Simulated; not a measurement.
This script for a search for lower mean-field states of HRb (charge +1) with the program's Python interface holds a mistake.

`states_hrb.py`
```python
'''Does a wider search find a lower mean-field state of HRb(+)?'''

import logging
import sys

import dft as az
import numpy as np

logging.basicConfig(stream=sys.stdout, format='[%(levelname)s] %(message)s')
logger = logging.getLogger('calc')
logger.setLevel(logging.INFO)

geometry_ang = [
    ('Rb', [0.0, 0.0, 0.0]),
    ('H', [0.0, 0.0, 2.48]),
]
molecule = az.Crystal.molecule()
for symbol, xyz in geometry_ang:
    molecule = molecule.atom(symbol, xyz)
symbols = [site.symbol for site in molecule.cartesian_sites]

start = np.array([site.position_ang for site in molecule.cartesian_sites])
for factor in [1.0, 1.5]:
    xyz = (start - start.mean(axis=0)) * factor
    scaled = az.Crystal.molecule()
    for symbol, place in zip(symbols, xyz):
        scaled = scaled.atom(symbol, place.tolist())
    base = (
        scaled.calculation()
        .basis(gaussian='def2-TZVP')
        .functional('HF')
        .charge(0.5)
        .spin('collinear', total=1)
    )
    for search in ('off', 'standard'):
        try:
            report = base.scf(lower_state_search=search).run(threads=1, pin='off').report
        except az.DftError as error:
            logger.info(f'x{factor} search {search}: {type(error).__name__}')
            continue
        state = report['mean_field']['state']
        logger.info(f'all distances x{factor}, search {search:8s} E = {report["free_energy_ev"]:.5f} eV  <S^2> = {abs(state["spin_squared"]):.3f}  other states met: {len(report["mean_field"]["others"])}')
```

Output of `python states_hrb.py`:
```text
[INFO] x1.0 search off: RefusalError
[INFO] x1.0 search standard: RefusalError
[INFO] x1.5 search off: RefusalError
[INFO] x1.5 search standard: RefusalError
```

Find the fault and give the corrected script.

The fault: a molecule's charge must be whole. Mended:

```diff
--- before
+++ after
@@ -31,3 +31,3 @@
         .functional('HF')
-        .charge(0.5)
+        .charge(1)
         .spin('collinear', total=1)
```

The mended script runs so:

`python states_hrb.py` gives:
```text
[INFO] all distances x1.0, search off      E = -657.29793 eV  <S^2> = 0.750  other states met: 0
[INFO] all distances x1.0, search standard E = -657.29793 eV  <S^2> = 0.750  other states met: 0
[INFO] all distances x1.5, search off      E = -657.50497 eV  <S^2> = 0.750  other states met: 0
[INFO] all distances x1.5, search standard E = -657.50497 eV  <S^2> = 0.750  other states met: 0
```

Total energies depend on the basis set; only differences at equal settings carry meaning. The count of other states can hold repeated and symmetry-equivalent ends of the search; scaling all distances is a test, and for more than two atoms no physical path. def2 sets replace the cores of elements past krypton by effective core potentials. Wall time of the script: 0.8 s on 1 thread of Arm Neoverse V1, on a shared host, peak memory 0.14 GiB.
